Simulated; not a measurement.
# CaMn: a trial structure relaxed, part 2 of 2

Aim: relax CaMn from this start, CuAu (L1_0) type (P4/mmm, No. 123), and see where it ends.

DFT PBE, scalar-relativistic, plane waves, PAW. The steps go on from the part before.

## 4. Relaxing cell and atoms

The input, input.yaml:

```yaml
crystal:
  lattice:
    - [3.6452023693, 0.0, 0.0]
    - [0.0, 3.6452023693, 0.0]
    - [0.0, 0.0, 3.7518483122]
  atoms:
    - { symbol: Ca, position: [0.5, 0.5, 0.5] }
    - { symbol: Mn, position: [0.0, 0.0, 0.0], spin: 4.37 }
basis:
  ecutwfc: 420
kpoints:
  mp_grid: { grid: [16, 16, 14] }
hamiltonian:
  xc: pbe
scf:
  occupations: { method: gaussian, width: 0.1 }
output:
  forces: true
  stress: true
  eigenvalues: true
  populations: true
magnetization:
  spin_polarized: true
relax:
  adjacent_minimum: "off"
  f_tol: 0.01
  max_steps: 80
  cell: { stress_tol: 0.05 }
```

Started as:

```sh
$ dft run input.yaml --threads 1 --pin off --max-ram 2560MiB --backend cpu --events-out ev --progress --plain --runs-dir out
```

What it wrote:

```text
Warning: RAYON_NUM_THREADS=1 ignored (pool sized by the plan → 1); use --threads N
Engine: dft, x86_64-unknown-linux-gnu
Pseudopotentials: kind: paw
Pseudopotential: Ca, paw, valence charge 10, recommended cutoff 420 eV (normal), Ca.paw
Pseudopotential: Mn, paw, valence charge 15, recommended cutoff 420 eV (normal), Mn.paw
Functional definition: PBE
  parameter kappa = 0.804
  parameter beta = 0.06672455060314922
  exchange = pbe_x(kappa = kappa, mu = beta*pi^2/3)
  correlation = pbe_c(beta = beta)
Crystal: 2 atoms, lattice volume = 49.853 Å³
Basis set: ecut = 420 eV, 973 PW (Γ), exchange–correlation on 50×50×54 points (8 copies of the dense FFT grid, shifted against one another)
Bands: 19, of which v1, the nominal top of the filled ones, is band 13 counted from 1 (12 counted from 0)
Symmetry: 16 space group operations
Space group: P4/mmm (ITA 123), of the structure as read, at distance tolerance 3.7e-5 Å
Magnetic group: BNS 123.339 (UNI 999), of the structure as read, at distance tolerance 3.7e-5 Å
k-points: 360 of 3584
Non-local potential: Ca, projectors of the file, l = 0: 3, l = 1: 2, l = 2: 2
Non-local potential: Mn, projectors of the file, l = 0: 3, l = 1: 2, l = 2: 3, l = 3: 1
PAW form: soft (Blöchl's): semilocal exchange-correlation on the pseudo side does not see the compensation charge
PAW one-centre angular grid: Ca, 110 points (default); XC on 64 Gauss nodes
PAW one-centre angular grid: Mn, 590 points (default); XC on 64 Gauss nodes
Initial density: superposition of atomic densities (chi_scale 0.1, normalization cell)
Starting moments: Σ|m| = 4.37 μB on 1 of 2 sites
Initial wavefunctions: pseudopotential atomic-orbital guess
Functional: x = pbe(κ = 0.804, μ = 0.2195149727645171), c = pbe(β = 0.06672455060314922)
iter 1 solved again at ethr=2.15e-4 eV; its pass at ethr=3.10e-3 eV (dr2=5.38e-2 eV) is discarded
SCF iter   1: F=—  HF=-5714.281894 eV  |F-HF|=—  |Δ(HF+E_count)|=         —  Δρ=9.06e-3 (↑6.25e-3 ↓9.06e-3)  dr2=5.40e-2  dr2_m=8.85e-3  M=4.286 μB ∫|m|=4.447 μB  β_m=0.30  ethr=2.15e-4  ⟨swp⟩=1.0  Hψ=90207  notcnv=0
Mixer restart at iter 1: flushing history
preconditioner: auto → Kerker (q_TF=auto, 2.432 Å⁻¹)  [metal: Δε(μ)=0.003 eV  Ē_g=4.640 eV  σ=0.100 eV  W_gap=0.01  n_scr=14 (ndim 8)  ℏωp=15.8 eV  f_vac=0.000  D(μ)=2.72/eV (n_scr^D=26)]
spin=Collinear: Kerker preconditioning applied to the charge; magnetization (m = ρ↑ − ρ↓) channel mixes plain (no charge-response kernel on spin).
SCF iter   2: F=—  HF=-5714.367311 eV  |F-HF|=—  |Δ(HF+E_count)|=         —  Δρ=9.67e-3 (↑4.18e-3 ↓9.67e-3)  dr2=3.72e-2  dr2_m=9.99e-3  M=4.204 μB ∫|m|=4.379 μB  β_m=0.30  ethr=2.15e-4  ⟨swp⟩=2.0  Hψ=18184  notcnv=0
Mixer restart at iter 2: flushing history
SCF iter   3: F=—  HF=-5714.440393 eV  |F-HF|=—  |Δ(HF+E_count)|=   7.31e-2  Δρ=9.26e-3 (↑3.10e-3 ↓9.26e-3)  dr2=3.00e-2  dr2_m=1.08e-2  M=4.152 μB ∫|m|=4.348 μB  β_m=0.65  ethr=1.49e-4  ⟨swp⟩=2.5  Hψ=20099  notcnv=0
SCF iter   4: F=—  HF=-5714.558997 eV  |F-HF|=—  |Δ(HF+E_count)|=   1.19e-1  Δρ=7.73e-3 (↑3.58e-3 ↓7.73e-3)  dr2=2.08e-2  dr2_m=1.27e-2  M=4.004 μB ∫|m|=4.272 μB  β_m=0.57  ethr=1.20e-4  ⟨swp⟩=2.0  Hψ=26640  notcnv=0
SCF iter   5: F=—  HF=-5714.574129 eV  |F-HF|=—  |Δ(HF+E_count)|=   1.51e-2  Δρ=3.62e-3 (↑2.22e-3 ↓3.62e-3)  dr2=1.33e-2  dr2_m=6.99e-4  M=3.902 μB ∫|m|=4.249 μB  β_m=0.62  ethr=8.31e-5  ⟨swp⟩=2.1  Hψ=22535  notcnv=0  defer=1
SCF iter   6: F=—  HF=-5714.586725 eV  |F-HF|=—  |Δ(HF+E_count)|=   1.26e-2  Δρ=1.52e-3 (↑6.15e-4 ↓1.52e-3)  dr2=1.48e-3  dr2_m=1.51e-4  M=3.797 μB ∫|m|=4.225 μB  β_m=0.69  ethr=5.32e-5  ⟨swp⟩=2.0  Hψ=26675  notcnv=0  defer=91
SCF iter   7: F=—  HF=-5714.586959 eV  |F-HF|=—  |Δ(HF+E_count)|=   2.33e-4  Δρ=3.84e-4 (↑2.77e-4 ↓3.84e-4)  dr2=1.98e-4  dr2_m=2.06e-5  M=3.805 μB ∫|m|=4.231 μB  β_m=0.85  ethr=5.93e-6  ⟨swp⟩=2.0  Hψ=18562  notcnv=0  defer=92
SCF iter   8: F=—  HF=-5714.587006 eV  |F-HF|=—  |Δ(HF+E_count)|=   4.69e-5  Δρ=2.26e-4 (↑1.15e-4 ↓2.26e-4)  dr2=2.21e-5  dr2_m=9.98e-6  M=3.798 μB ∫|m|=4.236 μB  β_m=0.90  ethr=7.91e-7  ⟨swp⟩=2.0  Hψ=16443  notcnv=0  defer=92
SCF iter   9: F=—  HF=-5714.587014 eV  |F-HF|=—  |Δ(HF+E_count)|=   8.82e-6  Δρ=4.54e-5 (↑4.54e-5 ↓2.86e-5)  dr2=1.07e-6  dr2_m=4.75e-7  M=3.796 μB ∫|m|=4.238 μB  β_m=0.95  ethr=8.86e-8  ⟨swp⟩=2.0  Hψ=16712  notcnv=0  defer=92
SCF iter  10: F=—  HF=-5714.587016 eV  |F-HF|=—  |Δ(HF+E_count)|=   1.13e-6  Δρ=8.13e-6 (↑7.26e-6 ↓8.13e-6)  dr2=9.44e-9  dr2_m=2.38e-8  M=3.795 μB ∫|m|=4.239 μB  β_m=0.98  ethr=4.28e-9  ⟨swp⟩=2.1  Hψ=17462  notcnv=0  defer=92
SCF iter  11: F=-5714.587016 eV  HF=-5714.587016 eV  |F-HF|=5.79e-9  |Δ(HF+E_count)|=   1.70e-7  Δρ=2.68e-6 (↑2.37e-6 ↓2.68e-6)  dr2=1.19e-9  dr2_m=2.80e-9  M=3.794 μB ∫|m|=4.239 μB  ethr=3.78e-11  ⟨swp⟩=2.5  Hψ=46459  notcnv=0
SCF 1 converged in 11 iterations: F = -5714.587016 eV  dr2 = 1.19e-9
relax step   1: F+E_penalty+E_count = -5714.58701571 eV  Δ(F+E_penalty+E_count) = +0.000e0 eV  max|allowed force component| = 0.000e0 eV/Å  Δτ_max = 0.0000 Å  P = +0.222 GPa  Ω = 49.853 Å³  (11 SCF iters, dr2 threshold 1.00e-7 eV, accepted)
Crystal: 2 atoms, lattice volume = 50.105 Å³
Initial density: handed on by an earlier stage of this run
Starting moments: Σ|m| = 4.37 μB on 1 of 2 sites; this step starts from the density that it was given
Initial wavefunctions: those handed on with the density
iter 1 solved again at ethr=2.37e-7 eV; its pass at ethr=3.10e-3 eV (dr2=5.93e-5 eV) is discarded
SCF iter   1: F=—  HF=-5714.587718 eV  |F-HF|=—  |Δ(HF+E_count)|=         —  Δρ=4.73e-4 (↑4.73e-4 ↓3.41e-4)  dr2=2.60e-5  dr2_m=6.93e-5  M=3.798 μB ∫|m|=4.246 μB  β_m=0.65  ethr=2.37e-7  ⟨swp⟩=3.1  Hψ=78910  notcnv=0
preconditioner: auto → none  [metal: Δε(μ)=0.000 eV  Ē_g=4.591 eV  σ=0.100 eV  W_gap=0.00  n_scr=6 (ndim 8)  ℏωp=15.7 eV  f_vac=0.000  D(μ)=3.17/eV (n_scr^D=28)]
SCF iter   2: F=—  HF=-5714.587733 eV  |F-HF|=—  |Δ(HF+E_count)|=   1.50e-5  Δρ=2.14e-4 (↑1.19e-4 ↓2.14e-4)  dr2=3.20e-5  dr2_m=4.89e-6  M=3.798 μB ∫|m|=4.246 μB  β_m=0.45  ethr=1.04e-7  ⟨swp⟩=2.0  Hψ=22901  notcnv=0
SCF iter   3: F=—  HF=-5714.587741 eV  |F-HF|=—  |Δ(HF+E_count)|=   8.01e-6  Δρ=1.90e-4 (↑1.90e-4 ↓1.30e-4)  dr2=3.16e-6  dr2_m=1.09e-5  M=3.800 μB ∫|m|=4.246 μB  β_m=0.51  ethr=1.04e-7  ⟨swp⟩=2.0  Hψ=22606  notcnv=0
SCF iter   4: F=—  HF=-5714.587745 eV  |F-HF|=—  |Δ(HF+E_count)|=   4.40e-6  Δρ=4.63e-5 (↑4.39e-5 ↓4.63e-5)  dr2=8.81e-8  dr2_m=8.87e-7  M=3.801 μB ∫|m|=4.247 μB  β_m=0.76  ethr=1.26e-8  ⟨swp⟩=2.0  Hψ=22303  notcnv=0
SCF iter   5: F=—  HF=-5714.587748 eV  |F-HF|=—  |Δ(HF+E_count)|=   2.66e-6  Δρ=2.09e-5 (↑1.36e-5 ↓2.09e-5)  dr2=1.89e-7  dr2_m=1.17e-7  M=3.802 μB ∫|m|=4.247 μB  β_m=0.77  ethr=3.52e-10  ⟨swp⟩=2.0  Hψ=22983  notcnv=0
SCF iter   6: F=—  HF=-5714.587748 eV  |F-HF|=—  |Δ(HF+E_count)|=   7.67e-7  Δρ=5.73e-6 (↑3.62e-6 ↓5.73e-6)  dr2=4.59e-9  dr2_m=9.38e-9  M=3.803 μB ∫|m|=4.247 μB  β_m=0.88  ethr=3.52e-10  ⟨swp⟩=2.0  Hψ=22619  notcnv=0
SCF iter   7: F=-5714.587748 eV  HF=-5714.587748 eV  |F-HF|=9.91e-11  |Δ(HF+E_count)|=   5.96e-8  Δρ=1.52e-6 (↑1.04e-6 ↓1.52e-6)  dr2=1.89e-9  dr2_m=4.15e-10  M=3.803 μB ∫|m|=4.248 μB  ethr=1.84e-11  ⟨swp⟩=1.8  Hψ=42489  notcnv=0
SCF 2 converged in 7 iterations: F = -5714.587748 eV  dr2 = 1.89e-9
relax step   2: F+E_penalty+E_count = -5714.58774846 eV  Δ(F+E_penalty+E_count) = -7.328e-4 eV  max|allowed force component| = 7.889e-30 eV/Å  Δτ_max = 0.0000 Å  P = +0.074 GPa  Ω = 50.105 Å³  energy of the carried Pulay correction = -3.367e-5 eV  (7 SCF iters, dr2 threshold 2.00e-7 eV, accepted)
Crystal: 2 atoms, lattice volume = 50.338 Å³
Basis set: ecut = 420 eV, 989 PW (Γ), exchange–correlation on 50×50×54 points (8 copies of the dense FFT grid, shifted against one another)
iter 1 solved again at ethr=2.13e-7 eV; its pass at ethr=3.10e-3 eV (dr2=5.33e-5 eV) is discarded
SCF iter   1: F=—  HF=-5714.588295 eV  |F-HF|=—  |Δ(HF+E_count)|=         —  Δρ=5.50e-4 (↑4.76e-4 ↓5.50e-4)  dr2=4.29e-5  dr2_m=1.01e-4  M=3.806 μB ∫|m|=4.253 μB  β_m=0.65  ethr=2.13e-7  ⟨swp⟩=2.9  Hψ=87646  notcnv=0
preconditioner: auto → none  [metal: Δε(μ)=0.000 eV  Ē_g=4.585 eV  σ=0.100 eV  W_gap=0.00  n_scr=6 (ndim 8)  ℏωp=15.7 eV  f_vac=0.000  D(μ)=3.20/eV (n_scr^D=28)]
SCF iter   2: F=—  HF=-5714.588399 eV  |F-HF|=—  |Δ(HF+E_count)|=   1.04e-4  Δρ=2.67e-4 (↑1.63e-4 ↓2.67e-4)  dr2=2.79e-5  dr2_m=1.37e-5  M=3.806 μB ∫|m|=4.253 μB  β_m=0.53  ethr=1.72e-7  ⟨swp⟩=2.0  Hψ=22886  notcnv=0
SCF iter   3: F=—  HF=-5714.588424 eV  |F-HF|=—  |Δ(HF+E_count)|=   2.51e-5  Δρ=2.19e-4 (↑2.19e-4 ↓1.37e-4)  dr2=1.10e-5  dr2_m=1.15e-5  M=3.807 μB ∫|m|=4.254 μB  β_m=0.52  ethr=1.12e-7  ⟨swp⟩=2.0  Hψ=22855  notcnv=0
SCF iter   4: F=—  HF=-5714.588428 eV  |F-HF|=—  |Δ(HF+E_count)|=   4.16e-6  Δρ=3.57e-5 (↑2.34e-5 ↓3.57e-5)  dr2=2.27e-7  dr2_m=3.34e-7  M=3.807 μB ∫|m|=4.254 μB  β_m=0.76  ethr=4.41e-8  ⟨swp⟩=2.0  Hψ=22394  notcnv=0
SCF iter   5: F=—  HF=-5714.588430 eV  |F-HF|=—  |Δ(HF+E_count)|=   2.03e-6  Δρ=1.82e-5 (↑1.76e-5 ↓1.82e-5)  dr2=7.76e-8  dr2_m=1.35e-7  M=3.808 μB ∫|m|=4.254 μB  β_m=0.88  ethr=9.10e-10  ⟨swp⟩=2.0  Hψ=22953  notcnv=0
SCF iter   6: F=—  HF=-5714.588431 eV  |F-HF|=—  |Δ(HF+E_count)|=   6.13e-7  Δρ=8.47e-6 (↑7.73e-6 ↓8.47e-6)  dr2=1.54e-8  dr2_m=2.49e-8  M=3.809 μB ∫|m|=4.254 μB  β_m=0.94  ethr=3.11e-10  ⟨swp⟩=2.0  Hψ=22621  notcnv=0
SCF iter   7: F=-5714.588431 eV  HF=-5714.588431 eV  |F-HF|=3.03e-9  |Δ(HF+E_count)|=   6.87e-8  Δρ=1.71e-6 (↑1.30e-6 ↓1.71e-6)  dr2=3.52e-10  dr2_m=9.32e-10  M=3.809 μB ∫|m|=4.254 μB  ethr=6.17e-11  ⟨swp⟩=2.2  Hψ=44896  notcnv=0
the search or the solves at the SCF's close seem to have found levels that the self-consistency loop had missed (the run counts 1). By its estimate they hold under 1e-12 electrons; where the run keeps them, the occupations were computed again with them
SCF 3 converged in 7 iterations: F = -5714.588431 eV  dr2 = 3.52e-10
relax step   3: F+E_penalty+E_count = -5714.58843100 eV  Δ(F+E_penalty+E_count) = -6.825e-4 eV  max|allowed force component| = 4.733e-30 eV/Å  Δτ_max = 0.0000 Å  P = -0.070 GPa  Ω = 50.338 Å³  energy of the carried Pulay correction = -6.431e-5 eV  (7 SCF iters, dr2 threshold 9.17e-8 eV, accepted)
[... 11 lines left out ...]
relax step   4: F+E_penalty+E_count = -5714.58854764 eV  Δ(F+E_penalty+E_count) = -1.166e-4 eV  max|allowed force component| = 4.930e-30 eV/Å  Δτ_max = 0.0000 Å  P = +0.009 GPa  Ω = 50.185 Å³  energy of the carried Pulay correction = -4.379e-5 eV  (7 SCF iters, dr2 threshold 4.72e-8 eV, accepted)
Basis set: ecut = 420 eV, 973 PW (Γ), exchange–correlation on 50×50×50 points (8 copies of the dense FFT grid, shifted against one another)
Initial wavefunctions: pseudopotential atomic-orbital guess (no wavefunctions were taken with the density)
iter 1 solved again at ethr=3.29e-7 eV; its pass at ethr=3.10e-3 eV (dr2=8.23e-5 eV) is discarded
SCF iter   1: F=—  HF=-5714.588587 eV  |F-HF|=—  |Δ(HF+E_count)|=         —  Δρ=1.27e-5 (↑7.68e-6 ↓1.27e-5)  dr2=1.43e-8  dr2_m=2.10e-8  M=3.801 μB ∫|m|=4.248 μB  β_m=0.65  ethr=3.29e-7  ⟨swp⟩=2.9  Hψ=104012  notcnv=0
eigensolver tolerance schedule: the retry pair's looser diagonalisation over-reported the residual by 5766.54 of it (diagonalisation noise at 1.58 of the residual, at the tolerance the schedule requests for it); recorded, not acted on — ethr = c·dr2/N_el stays at c = 1.0e-1
preconditioner: auto → none  [metal: Δε(μ)=0.002 eV  Ē_g=4.590 eV  σ=0.100 eV  W_gap=0.01  n_scr=6 (ndim 8)  ℏωp=15.7 eV  f_vac=0.000  D(μ)=3.20/eV (n_scr^D=26)]
SCF iter   2: F=—  HF=-5714.588589 eV  |F-HF|=—  |Δ(HF+E_count)|=   2.17e-6  Δρ=3.89e-6 (↑3.15e-6 ↓3.89e-6)  dr2=1.67e-9  dr2_m=2.65e-9  M=3.801 μB ∫|m|=4.248 μB  β_m=0.61  ethr=5.71e-11  ⟨swp⟩=3.1  Hψ=28365  notcnv=0
SCF iter   3: F=—  HF=-5714.588589 eV  |F-HF|=—  |Δ(HF+E_count)|=   3.43e-8  Δρ=9.48e-7 (↑8.14e-7 ↓9.48e-7)  dr2=7.69e-10  dr2_m=6.90e-11  M=3.801 μB ∫|m|=4.248 μB  β_m=0.61  ethr=6.67e-12  ⟨swp⟩=2.0  Hψ=20041  notcnv=0
SCF iter   4: F=—  HF=-5714.588589 eV  |F-HF|=—  |Δ(HF+E_count)|=   4.72e-9  Δρ=1.02e-6 (↑1.02e-6 ↓5.14e-7)  dr2=2.15e-10  dr2_m=2.00e-10  M=3.801 μB ∫|m|=4.248 μB  β_m=0.60  ethr=3.07e-12  ⟨swp⟩=2.0  Hψ=22869  notcnv=0
SCF iter   5: F=—  HF=-5714.588589 eV  |F-HF|=—  |Δ(HF+E_count)|=  2.15e-10  Δρ=4.13e-7 (↑1.98e-7 ↓4.13e-7)  dr2=2.72e-11  dr2_m=4.00e-11  M=3.801 μB ∫|m|=4.248 μB  β_m=0.80  ethr=1.00e-12  ⟨swp⟩=2.0  Hψ=21909  notcnv=0
SCF iter   6: F=—  HF=-5714.588589 eV  |F-HF|=—  |Δ(HF+E_count)|=  2.26e-10  Δρ=1.93e-7 (↑1.93e-7 ↓1.32e-7)  dr2=6.55e-12  dr2_m=1.11e-11  M=3.801 μB ∫|m|=4.248 μB  β_m=0.86  ethr=1.00e-12  ⟨swp⟩=2.0  Hψ=17074  notcnv=0
SCF iter   7: F=-5714.588589 eV  HF=-5714.588589 eV  |F-HF|=9.09e-13  |Δ(HF+E_count)|=  2.91e-11  Δρ=8.37e-8 (↑2.84e-8 ↓8.37e-8)  dr2=1.73e-12  dr2_m=9.73e-13  M=3.801 μB ∫|m|=4.248 μB  ethr=1.00e-12  ⟨swp⟩=3.8  Hψ=52711  notcnv=0
SCF 5 converged in 7 iterations: F = -5714.588589 eV  dr2 = 1.73e-12
relax step   5: F+E_penalty+E_count = -5714.58858939 eV  Δ(F+E_penalty+E_count) = -4.175e-5 eV  max|allowed force component| = 8.086e-30 eV/Å  Δτ_max = 0.0000 Å  P = +0.009 GPa  Ω = 50.185 Å³  stress off target by 2.03e-2 GPa  SCF on the basis re-selected at this cell (its energy is not comparable with the rows above)  (7 SCF iters)
basis re-selected at this cell: Δ(F+E_penalty+E_count) = -4.175e-5 eV, ΔP = +0.000 GPa vs the last step (what re-selecting the basis moved, of the pressure what is left beyond the Pulay correction that the steps carried, after the strain that the cell walked since its last selection, with what the two solves' SCF thresholds leave and, on support functions, any second-order correction that the steps lacked; it is no measure of the basis error at this ecutwfc). The dense FFT grid was sized anew with the basis: this SCF ran on 25×25×25 points, the steps before it on 25×25×27, so part of this shift can come from that change (see relax.cell in the input reference). This SCF's stress stands 2.03e-2 GPa from its target on what of the cell is left free (relax.cell.stress_tol is 5.00e-2 GPa) and its largest allowed force component is 8.09e-30 eV/Å (relax.f_tol is 1.00e-2 eV/Å): within both
SCF converged after 7 iterations
Magnetization: 3.8014 μB (14.4007 up, 10.5993 down)
Absolute magnetization: 4.2481 μB (∫|ρ↑−ρ↓|, with the PAW one-centre terms)
Spin contamination: 0.2797 ħ² per cell (⟨S²⟩ above its minimum at these occupations)
Per-site moments (μB) at R_I (Å): [(-0.09546889270132528, 1.3176937883956008), (3.9569826569443634, 1.3176937883956008)]
Free energy (F): -5714.588589 eV
Harris-Foulkes:  -5714.588589 eV  (|F-HF|=9.09e-13)
Internal energy: -5714.572608 eV  (E = F + TS)
E sigma→0 (E₀):  -5714.580599 eV
Entropy (-TS):   -0.015981 eV (-7.991 meV/atom)
Fermi energy:    8.471151 eV
--- Per-component energies (eV) ---
  E_band       = -466.202373
  E_kinetic    = 577.711106
  E_local      = -3177.355837  (includes V_loc(G=0)·N_el)
  E_nonlocal   = 314.636983
  E_hartree    = 1251.577658
  E_xc         = -247.601575
  E_vxc        = -312.168022  (∫ρ·V_xc dr)
  E_paw        = -2164.036432  (= ΣΔE_a)
  E_vpaw       = -372.181965  (= ΣTr[D̂ρ^β])
  E_aug_tail   = -0.000015  (compensation charges beyond the density's cutoff)
  E_ewald      = -2269.504496
  E_smearing   = -0.015981  (= −TS)
  E_closure    = -0.000000  (closes the sum)
  Σ components = -5714.588589   (vs F -5714.588589, Δ=0.00e0)
--- Forces (eV/Å), atoms counted from 1 ---
  atom   1  Ca     0.00000000     0.00000000     0.00000000
  atom   2  Mn     0.00000000    -0.00000000     0.00000000
  max |Σ_I F_I| component: 1.54e-29 eV/Å
--- Stress (GPa, compression-positive) ---
        0.020289       0.000000       0.000000
        0.000000       0.020289       0.000000
        0.000000       0.000000      -0.013600
  P = ⅓ Tr σ = 0.0090 GPa (0.090 kbar)
--- Band table (eV; the first three rows and the last of 720) ---
  k-point 0 ↑: bands = ["-72.7193", "-41.4703", "-41.4679", "-41.4679", "-32.3001", "-13.2733", "-13.2723", "-13.2723", "2.9805", "5.5988", "5.6008", "6.0884", "6.0884", "6.0934", "10.8194", "10.8217", "13.4447", "13.4447", "13.4522"]
  k-point 1 ↑: bands = ["-72.7193", "-41.4705", "-41.4679", "-41.4679", "-32.2996", "-13.2809", "-13.2717", "-13.2717", "3.0455", "5.6120", "5.6167", "6.0814", "6.0814", "6.0964", "10.7417", "10.8159", "13.0530", "13.0530", "13.4487"]
  k-point 2 ↑: bands = ["-72.7192", "-41.4711", "-41.4678", "-41.4678", "-32.2981", "-13.3021", "-13.2700", "-13.2700", "3.2379", "5.6437", "5.6675", "6.0621", "6.0621", "6.1049", "10.4423", "10.8059", "12.5725", "12.5725", "13.3636"]
  k-point 359 ↓: bands = ["-68.6520", "-37.4788", "-37.4777", "-37.4777", "-32.3264", "-13.4567", "-13.4567", "-13.4535", "8.5190", "8.5262", "8.5262", "8.6573", "8.6621", "8.6621", "9.9167", "9.9221", "12.3469", "14.0983", "14.1090"]
--- Relaxed structure (4 steps of the walk, 4 accepted, 1 SCFs on fresh bases) ---
  F+E_penalty+E_count = -5714.58858939 eV   max|allowed force component| = 8.086e-30 eV/Å   (the final SCF, on the basis selected at the relaxed cell)
  cell:  # Å, volume = 50.1854 Å³
    - [3.685329361324247, 4.0534505338906996e-34, 0.0]
    - [4.0534505338906996e-34, 3.685329361324247, 0.0]
    - [0.0, 0.0, 3.6950906803682746]
  atoms:
    - { symbol: Ca, position: [0.5, 0.5, 0.5] }
    - { symbol: Mn, position: [-9.029359275146251e-38, -2.579816935756072e-38, 0.0] }
--- Löwdin populations: 2 sites ---
  site symbol       q [e]    m [muB]
     0     Ca      9.1337    -0.1046
     1     Mn     15.1093     4.1159
  spilling = 0.030278 (of n_electrons = 25.000000)
```

Run time: 1.8 min. Hardware: 1 thread of Intel Xeon 6975P-C (Granite Rapids), shared host; peak memory 0.79 GiB.

Step by step:

| step | E - E(step 1) (eV/cell) | largest force component (eV/Å) | pressure (GPa) | volume (Å³) |
| --- | --- | --- | --- | --- |
| 1 | 0.0000 | 0.0000 | 0.22 | 49.85 |
| 2 | -0.0007 | 0.0000 | 0.07 | 50.10 |
| 3 | -0.0014 | 0.0000 | -0.07 | 50.34 |
| 4 | -0.0015 | 0.0000 | 0.01 | 50.19 |
| 5 | -0.0016 | 0.0000 | 0.01 | 50.19 |

Step 1 is the start. Step 5 repeats the geometry before it on a plane-wave basis chosen anew for that cell, so its energy need not be comparable with the rows above.

|  | before | after | change |
| --- | --- | --- | --- |
| a (Å) | 3.645 | 3.685 | +1.1 % |
| b (Å) | 3.645 | 3.685 | +1.1 % |
| c (Å) | 3.752 | 3.695 | -1.5 % |
| volume (Å³/atom) | 24.93 | 25.09 | +0.7 % |
| shortest distance (Å) | 3.188 | 3.194 | +0.2 % |
| space group (0.01 Å) | P4/mmm | Pm-3m | changed |

Forces and stress were held to the start's 16 operations: a distortion of lower symmetry was not tested.

Site by site:

```
atom  moment in the atom's sphere (μB)  Löwdin electrons
 Ca1                             -0.10              9.13
 Mn2                              3.96             15.11
```

The Löwdin counts miss 0.76 of the 25 electrons, which the atomic orbitals do not span, so they are no charges.

## 5. Results

What follows sums up all 2 parts. Changes of volume or cell count from the first structure of part 1.

Formation energies count from the elements, computed with the same settings in runs not shown here.

| quantity | value |
| --- | --- |
| cell | a = 3.689 Å, b = 3.689 Å, c = 3.689 Å, α = 90.00°, β = 90.00°, γ = 90.00° |
| space group | Pm-3m (No. 221) |
| volume | 25.09 Å³/atom |
| gap on the mesh | none (metal) |
| formation energy from the elements | +0.570 eV/atom |
| largest moment | 3.96 μB |

The structure ended in another space group than at the start: P4/mmm to Pm-3m. The formation energy of +0.57 eV/atom is positive, so the elements lie lower than this structure; another structure of the compound can lie lower.
